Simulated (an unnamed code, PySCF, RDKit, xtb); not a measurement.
# AgPH2S: a search for the lowest isomer

Task: start from the formula AgPH2S, draw up candidate structures, narrow them down in stages, and characterise the one that lies lowest at 400 K.

The funnel: GFN2-xTB relaxations, single points with a density functional, relaxations at r2SCAN-D4/def2-SVP, harmonic vibrations, and a last energy at a higher level. All values are calculated.

3 further runs of the same task are left out: 3 set aside as unsound or not needed.

## Step 1: Candidates

A program enumerates the bonding patterns with one Lewis structure each (two rings at most, one unusual centre or charged pair), with their diastereomers. O–O, O–halogen and N–halogen bonds and N–N–N chains are not drawn. That gives 10 candidates.

| label | SMILES | spin |
| --- | --- | --- |
| c031 | [S-][P@H2+][Ag] | singlet |
| c043 | S=[P@H+][AgH-] | singlet |
| c171 | S=[P@@H+][AgH-] | singlet |
| c286 | P=[SH][Ag] | singlet |
| c333 | P[S][Ag] | singlet |
| c490 | S[P@H][Ag] | singlet |
| c505 | [P@@H]1[SH+][Ag-]1 | singlet |
| c566 | P=[S+][AgH-] | singlet |
| c721 | [P@@H2+]1[S][Ag-]1 | singlet |
| c823 | [SH]#[P+][AgH-] | singlet |

Candidates are built by distance geometry, with a force field where one applies, in up to four conformers (letters a to d). 16 starts with atoms placed at random are added, to find patterns that the rules miss.

## Step 2: Search with GFN2-xTB

All 26 starts are relaxed the same way. One of them, c505a (enumerated, embedded by distance geometry and UFF), in full:

start.xyz

```xyz
5
c505a
Ag    -1.564312     1.786283    -1.012853
P     -2.557529     1.771692     1.502926
S     -1.516457    -0.028968     1.733210
H     -1.457206     2.591574     1.833138
H     -2.192669    -1.084698     1.128123
```

On the command line:

```console
$ xtb start.xyz --gfn 2 --opt
```

The program printed (excerpt; [...] marks lines left out):

```text
* xtb version 6.7.1
[...]
          :  # basis functions                  32          :
[...]
          :  # electrons                        24          :
[...]
          :  Hamiltonian                  GFN2-xTB          :
[...]
          :  net charge                          0          :
          :  unpaired electrons                  0          :
[...]
   *** convergence criteria satisfied after 13 iterations ***
[...]
   *** GEOMETRY OPTIMIZATION CONVERGED AFTER 22 ITERATIONS ***
[...]
   *** convergence criteria satisfied after 3 iterations ***
[...]
         ::                     SUMMARY                     ::
         :::::::::::::::::::::::::::::::::::::::::::::::::::::
         :: total energy             -10.691237435055 Eh    ::
         :: gradient norm              0.000479239001 Eh/a0 ::
         :: HOMO-LUMO gap              3.722220330175 eV    ::
         ::.................................................::
         :: SCC energy               -10.722677321298 Eh    ::
         :: -> isotropic ES            0.006500298977 Eh    ::
         :: -> anisotropic ES         -0.002633033664 Eh    ::
         :: -> anisotropic XC         -0.007468306072 Eh    ::
         :: -> dispersion             -0.003820714194 Eh    ::
         :: repulsion energy           0.031439886243 Eh    ::
         :: add. restraining           0.000000000000 Eh    ::
         :: total charge              -0.000000000000 e     ::
         :::::::::::::::::::::::::::::::::::::::::::::::::::::
[...]
        12        2.0000           -0.3668926              -9.9837 (HOMO)
        13                         -0.2301035              -6.2614 (LUMO)
[...]
     #   Z          covCN         q      C6AA      α(0)
     1  47          0.948     0.136   255.706    33.122
     2  15          2.829    -0.137   166.657    23.204
     3  16          1.862    -0.266   152.518    20.786
     4   1          0.976     0.075     2.022     2.222
     5   1          0.923     0.192     1.142     1.671
[...]
     #   Z sym  total        # sym  WBO       # sym  WBO       # sym  WBO
 ---------------------------------------------------------------------------
     1  47      1.368 --     2      1.230
     2  15      3.415 --     3      1.231     1      1.230     4      0.924
     3  16      2.245 --     2      1.231     5      0.920
     4   1      0.994 --     2      0.924
     5   1      0.963 --     3      0.920
 ---------------------------------------------------------------------------
[...]
molecular dipole:
                 x           y           z       tot (Debye)
 q only:       -0.148       0.329      -0.195
   full:        0.217       1.001      -1.234       4.076
molecular quadrupole (traceless):
[...]
          | TOTAL ENERGY              -10.691237435055 Eh   |
          | GRADIENT NORM               0.000479239001 Eh/α |
          | HOMO-LUMO GAP               3.722220330175 eV   |
           -------------------------------------------------
[...]
```

## Step 3: Distinct minima at GFN2-xTB

26 of the 26 relaxations converged; 19 ended on a minimum already found. 7 distinct structures remain:

| label | start | SMILES after | spin | energy (kcal/mol) |
| --- | --- | --- | --- | --- |
| c598 | random and drawn | [PH]1[S][AgH]1 ‡ | singlet | 0.0 |
| c376 | random | [S][P][AgH2] ‡ | singlet | 2.8 |
| c721a | drawn | [PH2][S][Ag] ‡ | singlet | 7.7 |
| c031a | drawn | [S-][P@H2+][Ag] | singlet | 13.9 |
| c984 | random and drawn | S[P@H][Ag] | singlet | 15.1 |
| c279 | random | S[P@H][Ag] | singlet | 18.8 |
| c121 | random | [P][S][AgH2] ‡ | singlet | 23.0 |

‡ marks the bonded skeleton alone, with all bonds drawn single: no Lewis structure was assigned that passes a check against the bond lengths.

## Step 4: Screening with a density functional

A choice of the minima (the low ones first, few conformers of a pattern, up to a cap) and the lowest that fell apart get a single point at r2SCAN-D4/def2-SVP on the tight-binding geometry, and one at HF/STO-3G for comparison. The lowest singlets are also tried as triplets at the same geometry (label ending in t). The first, c598:

input.yaml

```yaml
crystal:
  periodic: [false, false, false]
  atoms:
    - symbol: Ag
      position_ang: [-1.406112, -0.049458, -0.057428]
    - symbol: P
      position_ang: [0.936444, -0.644557, -0.157028]
    - symbol: S
      position_ang: [0.830182, 0.893833, 1.054832]
    - symbol: H
      position_ang: [0.994975, -1.733622, 0.755973]
    - symbol: H
      position_ang: [-2.386929, -0.986596, -0.842579]
basis:
  gaussian: {orbitals: def2-SVP}
scf: {lower_state_search: off}
hamiltonian: {xc: {name: r2SCAN}, dispersion: d4}
```

On the command line:

```console
$ dft run input.yaml --threads 1 --pin off --max-ram 2610MiB --events-out events.jsonl --progress --plain --runs-dir runs
```

The program printed (excerpt; [...] marks lines left out):

```text
Warning: RAYON_NUM_THREADS=1 ignored (pool sized by the plan → 1); use --threads N
Functional definition: r2SCAN
  name "r2SCAN"
[...]
810 factors; their error is unknown
[...]
mean field -24148.79090427 eV, -887.4516970934 hartree, gradient 3.5e-6 eV, S^2 0.000000; 0 other end points of the search recorded, 0 dependent functions left out
reference -24148.79091969 eV, -887.4516976603 hartree; 26, 26 occupied and 51, 51 virtual orbitals, 810 factors
Total energy: -24148.82492004 eV, -887.4529471499 hartree
Checks for a lower state left out: stability, starts, cluster_reference, orbital_swaps, neighbouring_geometries, increment
```

It took 3 s on 1 thread of Arm Neoverse V1, shared host.

Relative energies in kcal/mol, each column from its lowest structure that stays in one piece:

| label | SMILES | spin | GFN2-xTB | HF/STO-3G | r2SCAN-D4/def2-SVP |
| --- | --- | --- | --- | --- | --- |
| c984 | S[P@H][Ag] | singlet | 15.1 | 16.5 | 0.0 |
| c721a | [PH2][S][Ag] ‡ | singlet | 7.7 | 0.0 | 0.0 |
| c279 | S[P@H][Ag] | singlet | 18.8 | 19.6 | 0.3 |
| c031a | [S-][P@H2+][Ag] | singlet | 13.9 | 67.6 | 3.9 |
| c598 | [PH]1[S][AgH]1 ‡ | singlet | 0.0 | 7.1 | 17.0 |
| c376 | [S][P][AgH2] ‡ | singlet | 2.8 | 31.2 | 42.5 |
| c721at | [PH2][S][Ag] ‡ | triplet | – | – | 43.7 |
| c984t | S[P@H][Ag] | triplet | – | – | 48.0 |
| c121 | [P][S][AgH2] ‡ | singlet | 23.0 | 58.9 | 67.7 |

‡ marks the bonded skeleton alone, with all bonds drawn single: no Lewis structure was assigned that passes a check against the bond lengths.

## Step 5: Refinement at r2SCAN-D4/def2-SVP

5 candidates are relaxed at r2SCAN-D4/def2-SVP (chosen among the lowest in one piece). The first, c984:

input.yaml

```yaml
crystal:
  periodic: [false, false, false]
  atoms:
    - {symbol: Ag, position_ang: [2.295708, -1.257850, -0.299705]}
    - {symbol: P, position_ang: [0.713316, 0.190405, 0.715574]}
    - {symbol: S, position_ang: [-1.087331, -0.780716, 0.227198]}
    - {symbol: H, position_ang: [-1.763535, -0.362533, 1.293517]}
    - {symbol: H, position_ang: [0.620592, 1.157623, -0.294834]}
basis:
  gaussian: {orbitals: def2-SVP}
hamiltonian: {xc: {name: r2SCAN}, dispersion: d4}
relax: {f_tol: 0.003}
scf: {lower_state_search: off}
```

On the command line:

```console
$ dft run input.yaml --threads 1 --pin off --max-ram 2610MiB --events-out events.jsonl --progress --plain --runs-dir runs
```

The program printed (excerpt; [...] marks lines left out):

```text
Warning: RAYON_NUM_THREADS=1 ignored (pool sized by the plan → 1); use --threads N
[...]
Functional definition: r2SCAN
  name "r2SCAN"
[...]
810 factors; their error is unknown
[...]
mean field -24149.52977529 eV, -887.4788501027 hartree, gradient 6.9e-6 eV, S^2 0.000000; 0 other end points of the search recorded, 0 dependent functions left out
[...]
reference -24149.52978929 eV, -887.4788506171 hartree; 26, 26 occupied and 51, 51 virtual orbitals, 810 factors
relax step   1: F+E_penalty+E_count = -24149.56164975 eV  Δ(F+E_penalty+E_count) = +0.000e0 eV  max|allowed force component| = 7.445e-1 eV/Å  Δτ_max = 0.0000 Å  (15 SCF iters, accepted)
[...]
relax step   3: F+E_penalty+E_count = -24149.63874308 eV  Δ(F+E_penalty+E_count) = -1.485e-2 eV  max|allowed force component| = 1.984e-1 eV/Å  Δτ_max = 0.0591 Å  (19 SCF iters, accepted)
[...]
relax step  10: F+E_penalty+E_count = -24149.66243459 eV  Δ(F+E_penalty+E_count) = -6.133e-6 eV  max|allowed force component| = 4.355e-3 eV/Å  Δτ_max = 0.0009 Å  (14 SCF iters, accepted)
[...]
relax step  11: F+E_penalty+E_count = -24149.66243542 eV  Δ(F+E_penalty+E_count) = -8.261e-7 eV  max|allowed force component| = 3.774e-4 eV/Å  Δτ_max = 0.0003 Å  (13 SCF iters, accepted)
Total energy: -24149.66244887 eV, -887.4837257670 hartree
Atom 0 at     2.189336    -1.297506    -0.130191 Å, force     0.000180    -0.000334    -0.000032 eV/Å
Atom 1 at     0.678489     0.330256     0.699776 Å, force    -0.000206     0.000377    -0.000313 eV/Å
Atom 2 at    -1.259519    -0.448498     0.139393 Å, force     0.000073    -0.000015     0.000153 eV/Å
Atom 3 at    -1.596646    -0.786000     1.404768 Å, force     0.000088     0.000035    -0.000152 eV/Å
Atom 4 at     0.767091     1.148677    -0.471996 Å, force    -0.000135    -0.000063     0.000344 eV/Å
Dipole moment:     0.329313    -0.303230    -0.038517 e Å
Checks for a lower state left out: stability, starts, cluster_reference, orbital_swaps, neighbouring_geometries, increment
```

Wall time 36 s (1 thread of Arm Neoverse V1, shared host).

Energy change by step (eV): 0.0000, -0.0622, -0.0771, -0.0831, -0.0929, -0.0441, -0.0991, -0.1006, -0.1008, -0.1008, -0.1008.

After the run. Bond lengths: Ag1–P2 2.371 Å, P2–S3 2.162 Å, S3–H4 1.352 Å, P2–H5 1.432 Å. Angles: Ag1–P2–S3 103.5°, Ag1–P2–H5 93.8°, S3–P2–H5 92.8°, P2–S3–H4 94.1°.

## Step 6: Ranking at r2SCAN-D4/def2-SVP

| label | spin | r2SCAN-D4/def2-SVP (kcal/mol) | r2SCAN-D4/def2-SVP, relaxed (kcal/mol) | time |
| --- | --- | --- | --- | --- |
| c721a | singlet | 0.0 | 0.0 | 26 s |
| c984 | singlet | 0.0 | 1.1 | 36 s |
| c279 | singlet | 0.3 | 2.8 | 19 s |
| c031a | singlet | 3.9 | 5.2 | 16 s |
| c598 | singlet | 17.0 | 17.6 | 24 s |

c721a: Bond lengths: Ag1–S3 2.330 Å, P2–S3 2.139 Å, P2–H4 1.433 Å, P2–H5 1.433 Å. Angles: Ag1–S3–P2 99.0°, S3–P2–H4 98.0°, S3–P2–H5 98.0°, H4–P2–H5 92.4°.

c984: Bond lengths: Ag1–P2 2.371 Å, P2–S3 2.162 Å, S3–H4 1.352 Å, P2–H5 1.432 Å. Angles: Ag1–P2–S3 103.5°, Ag1–P2–H5 93.8°, S3–P2–H5 92.8°, P2–S3–H4 94.1°.

c279: Bond lengths: Ag1–P2 2.365 Å, P2–S3 2.156 Å, S3–H4 1.354 Å, P2–H5 1.434 Å. Angles: Ag1–P2–S3 104.5°, Ag1–P2–H5 96.0°, S3–P2–H5 97.4°, P2–S3–H4 100.8°.

c031a: Bond lengths: Ag1–P2 2.374 Å, P2–S3 1.962 Å, P2–H4 1.429 Å, P2–H5 1.429 Å. Angles: Ag1–P2–S3 119.3°, Ag1–P2–H4 103.4°, Ag1–P2–H5 103.4°, S3–P2–H4 115.1°, S3–P2–H5 115.1°, H4–P2–H5 97.7°.

## Step 7: Are they minima? Harmonic frequencies

The lowest few in one piece go on as finalists (c598 drops out). Harmonic vibrations at r2SCAN-D4/def2-SVP test each finalist and give the zero-point energy and the thermal terms. The first, c721a:

input.yaml

```yaml
crystal:
  periodic: [false, false, false]
  atoms:
    - symbol: Ag
      position_ang: [-3.403737, 1.266927, -1.250744]
    - symbol: P
      position_ang: [-1.746698, 1.499471, 1.709354]
    - symbol: S
      position_ang: [-1.918332, 0.092219, 0.107166]
    - symbol: H
      position_ang: [-0.319066, 1.486768, 1.835509]
    - symbol: H
      position_ang: [-1.912288, 0.583576, 2.799264]
basis:
  gaussian:
    orbitals: def2-SVP
phonons: {}
scf:
  lower_state_search: off
hamiltonian:
  xc: r2scan
  dispersion: d4
```

On the command line:

```console
$ dft run input.yaml --threads 1 --pin off --max-ram 2610MiB --events-out events.jsonl --progress --plain --runs-dir runs
```

The program printed (excerpt; [...] marks lines left out):

```text
Warning: RAYON_NUM_THREADS=1 ignored (pool sized by the plan → 1); use --threads N
Functional definition: r2SCAN
  name "r2SCAN"
[...]
810 factors; their error is unknown
[...]
mean field -24149.68052498 eV, -887.4843900516 hartree, gradient 2.0e-6 eV, S^2 0.000000; 0 other end points of the search recorded, 0 dependent functions left out
[...]
reference -24149.68053891 eV, -887.4843905637 hartree; 26, 26 occupied and 51, 51 virtual orbitals, 810 factors
[...]
810 factors; their error is unknown
mean field -24149.68050930 eV, -887.4843894753 hartree, gradient 3.0e-6 eV, S^2 0.000000; 0 other end points of the search recorded, 0 dependent functions left out
[...]
reference -24149.68052323 eV, -887.4843899874 hartree; 26, 26 occupied and 51, 51 virtual orbitals, 810 factors
[...]
810 factors; their error is unknown
[...]
mean field -24149.68048603 eV, -887.4843886202 hartree, gradient 1.3e-6 eV, S^2 0.000000; 0 other end points of the search recorded, 0 dependent functions left out
[...]
reference -24149.68049997 eV, -887.4843891324 hartree; 26, 26 occupied and 51, 51 virtual orbitals, 810 factors
Total energy: -24149.71225617 eV, -887.4855561513 hartree
Atom 0 at    -3.403737     1.266927    -1.250744 Å, force    -0.000351     0.000631     0.000092 eV/Å
Atom 1 at    -1.746698     1.499471     1.709354 Å, force    -0.000674    -0.000320    -0.001442 eV/Å
Atom 2 at    -1.918332     0.092219     0.107166 Å, force     0.000944    -0.000028     0.001371 eV/Å
Atom 3 at    -0.319066     1.486768     1.835509 Å, force    -0.000022    -0.000218     0.000011 eV/Å
Atom 4 at    -1.912288     0.583576     2.799264 Å, force     0.000102    -0.000065    -0.000032 eV/Å
Dipole moment:    -0.421763     0.351068    -0.369373 e Å
Vibrations: 98.51 101.06 315.31 465.90 792.89 809.62 1098.96 2343.86 2357.78 cm⁻¹, zero-point energy 0.519734 eV
Checks for a lower state left out: stability, starts, cluster_reference, orbital_swaps, neighbouring_geometries, increment
```

Run time: 84 s. Hardware: 1 thread of Arm Neoverse V1, shared host.

## Step 8: Zero-point energy and free-energy terms

At 400 K and 1 atm, ideal gas, rigid rotor and harmonic oscillator:

| label | SMILES | spin | point group | lowest mode (cm⁻¹) | zero-point (kcal/mol) | G − E (kcal/mol) |
| --- | --- | --- | --- | --- | --- | --- |
| c721a | P[S][Ag] | singlet | Cs | 99 | 12.0 | -15.7 |
| c984 | S[P@H][Ag] | singlet | C1 | 105 | 11.9 | -16.1 |
| c279 | S[P@H][Ag] | singlet | C1 | 107 | 11.8 | -15.9 |
| c031a | [S-][P@H2+][Ag] | singlet | Cs | 116 | 12.7 | -14.0 |

Chiral structures get −RT ln 2 for their mirror image.

## Step 9: Energies at the top level

Each finalist gets a single point at CCSD(T)/def2-TZVP.

c721a, CCSD(T)/def2-TZVP:

Edit input.yaml of step 7 so:

```diff
@@ -14,9 +14,3 @@
 basis:
-  gaussian:
-    orbitals: def2-SVP
-phonons: {}
-scf:
-  lower_state_search: off
-hamiltonian:
-  xc: r2scan
-  dispersion: d4
+  gaussian: {orbitals: def2-TZVP}
+correlation: {method: ccsd_t, frozen_orbitals: {P: 5, Ag: 0, S: 5, H: 0}}
```

On the command line:

```console
$ dft run input.yaml --threads 1 --pin off --max-ram 2610MiB --events-out events.jsonl --progress --plain --runs-dir runs
```

The program printed (excerpt; [...] marks lines left out):

```text
Warning: RAYON_NUM_THREADS=1 ignored (pool sized by the plan → 1); use --threads N
Functional definition: HF
  name "HF"
[...]
924 factors; integrals over basis functions are off by at most 9.8e-4 eV
[...]
mean field -24098.27437890 eV, -885.5952490275 hartree, gradient 3.4e-6 eV, S^2 0.000000; 0 other end points of the search recorded, 0 dependent functions left out
10 core orbitals not correlated: weight in the atoms' cores, before any rotation towards them, 1.000 or more for the frozen orbitals, at most 0.000 for the correlated occupied ones
reference -24098.27437890 eV, -885.5952490275 hartree; 16, 16 occupied and 100, 100 virtual orbitals, 924 factors
second order -21.64097590 eV of doubles, -0.00000000 eV of singles
cycle   1  -21.15111329 eV  change    4.9e-1 eV  update   1.2e-1
[...]
cycle  13  -21.83248137 eV  change    2.6e-6 eV  update   8.3e-6
perturbative correction -0.75529653 eV, -0.0277566357 hartree
Total energy: -24120.86215681 eV, -886.4253345551 hartree
```

Wall time 47 s (1 thread of Arm Neoverse V1, shared host); peak memory 0.7 GiB.

## Step 10: c984 at CCSD(T)/def2-TZVP

input.yaml

```yaml
crystal:
  periodic: [false, false, false]
  atoms:
    - {symbol: Ag, position_ang: [2.189336, -1.297506, -0.130191]}
    - {symbol: P, position_ang: [0.678489, 0.330256, 0.699776]}
    - {symbol: S, position_ang: [-1.259519, -0.448498, 0.139393]}
    - {symbol: H, position_ang: [-1.596646, -0.786000, 1.404768]}
    - {symbol: H, position_ang: [0.767091, 1.148677, -0.471996]}
basis:
  gaussian: {orbitals: def2-TZVP}
correlation: {method: ccsd_t, frozen_orbitals: {P: 5, Ag: 0, S: 5, H: 0}}
```

On the command line:

```console
$ dft run input.yaml --threads 1 --pin off --max-ram 2610MiB --events-out events.jsonl --progress --plain --runs-dir runs
```

The program printed (excerpt; [...] marks lines left out):

```text
Warning: RAYON_NUM_THREADS=1 ignored (pool sized by the plan → 1); use --threads N
Functional definition: HF
  name "HF"
[...]
924 factors; integrals over basis functions are off by at most 9.6e-4 eV
[...]
mean field -24097.78208179 eV, -885.5771574424 hartree, gradient 8.9e-6 eV, S^2 0.000000; 0 other end points of the search recorded, 0 dependent functions left out
10 core orbitals not correlated: weight in the atoms' cores, before any rotation towards them, 1.000 or more for the frozen orbitals, at most 0.000 for the correlated occupied ones
reference -24097.78208179 eV, -885.5771574424 hartree; 16, 16 occupied and 100, 100 virtual orbitals, 924 factors
second order -21.95752324 eV of doubles, -0.00000000 eV of singles
cycle   1  -21.38322003 eV  change    5.7e-1 eV  update   1.3e-1
[...]
cycle  13  -22.10347715 eV  change    3.5e-6 eV  update   9.1e-6
perturbative correction -0.80021588 eV, -0.0294073910 hartree
Total energy: -24120.68577482 eV, -886.4188526365 hartree
```

It took 46 s on 1 thread of Arm Neoverse V1, shared host; peak memory 0.7 GiB.

## Step 11: Putting it together

Energies in kcal/mol from c721a; G adds the thermal terms to the CCSD(T)/def2-TZVP energy. The columns left of the relaxed level are at the tight-binding geometries.

| label | SMILES | spin | GFN2-xTB | HF/STO-3G | r2SCAN-D4/def2-SVP | r2SCAN-D4/def2-SVP, relaxed | HF/def2-TZVP | MP2/def2-TZVP | CCSD(T)/def2-TZVP | G | share at equilibrium | T1 |
| --- | --- | --- | --- | --- | --- | --- | --- | --- | --- | --- | --- | --- |
| c721a | P[S][Ag] | singlet | 0.0 | 0.0 | 0.0 | 0.0 | 0.0 | 0.0 | 0.0 | 0.0 | 98.6 % | 0.021 |
| c984 | S[P@H][Ag] | singlet | 7.4 | 16.5 | 0.0 | 1.1 | 11.4 | 4.1 | 4.1 | 3.6 | 1.0 % | 0.024 |
| c279 | S[P@H][Ag] | singlet | 11.1 | 19.6 | 0.3 | 2.8 | 11.4 | 4.8 | 4.8 | 4.5 | 0.3 % | 0.023 |
| c031a | [S-][P@H2+][Ag] | singlet | 6.2 | 67.6 | 3.8 | 5.2 | 9.7 | 4.8 | 6.4 | 8.1 | < 0.1 % | 0.025 |

Lowest found: c721a, `P[S][Ag]`, a singlet of point group Cs. Bond lengths: Ag1–S3 2.330 Å, P2–S3 2.139 Å, P2–H4 1.433 Å, P2–H5 1.433 Å. Angles: Ag1–S3–P2 99.0°, S3–P2–H4 98.0°, S3–P2–H5 98.0°, H4–P2–H5 92.4°.

```xyz
5

Ag   -3.4037    1.2669   -1.2507
P    -1.7467    1.4995    1.7094
S    -1.9183    0.0922    0.1072
H    -0.3191    1.4868    1.8355
H    -1.9123    0.5836    2.7993
```

## Step 12: Density, orbitals and dipole (PBE0/def2-TZVPD)

input.yaml

```yaml
crystal:
  periodic: [false, false, false]
  atoms:
    - {symbol: Ag, position_ang: [-3.403737, 1.266927, -1.250744]}
    - {symbol: P, position_ang: [-1.746698, 1.499471, 1.709354]}
    - {symbol: S, position_ang: [-1.918332, 0.092219, 0.107166]}
    - {symbol: H, position_ang: [-0.319066, 1.486768, 1.835509]}
    - {symbol: H, position_ang: [-1.912288, 0.583576, 2.799264]}
basis:
  gaussian:
    orbitals: def2-TZVPD
hamiltonian:
  xc: {name: PBE0}
output: {forces: true, orbitals: {seedname: orbitals}}
```

On the command line:

```console
$ dft run input.yaml --threads 1 --pin off --max-ram 2610MiB --events-out events.jsonl --progress --plain --runs-dir runs
```

The program printed (excerpt; [...] marks lines left out):

```text
Warning: RAYON_NUM_THREADS=1 ignored (pool sized by the plan → 1); use --threads N
Functional definition: PBE0
  name "PBE0"
[...]
1095 factors; their error is unknown
[...]
mean field -24150.32844268 eV, -887.5082005881 hartree, gradient 6.7e-5 eV, S^2 0.000000; 0 other end points of the search recorded, 0 dependent functions left out
[...]
reference -24150.32848351 eV, -887.5082020883 hartree; 26, 26 occupied and 121, 121 virtual orbitals, 1095 factors
Total energy: -24150.32848351 eV, -887.5082020883 hartree
Atom 0 at    -3.403737     1.266927    -1.250744 Å, force     0.032948    -0.032715     0.023944 eV/Å
Atom 1 at    -1.746698     1.499471     1.709354 Å, force     0.166151    -0.386234    -0.087227 eV/Å
Atom 2 at    -1.918332     0.092219     0.107166 Å, force    -0.005176     0.285120     0.258317 eV/Å
Atom 3 at    -0.319066     1.486768     1.835509 Å, force    -0.206582     0.004732    -0.031247 eV/Å
Atom 4 at    -1.912288     0.583576     2.799264 Å, force     0.012659     0.129097    -0.163788 eV/Å
Dipole moment:    -0.522557     0.381555    -0.507575 e Å
```

Run time: 6.9 s. Hardware: 1 thread of Arm Neoverse V1, shared host.

[end of part 1 of 2]
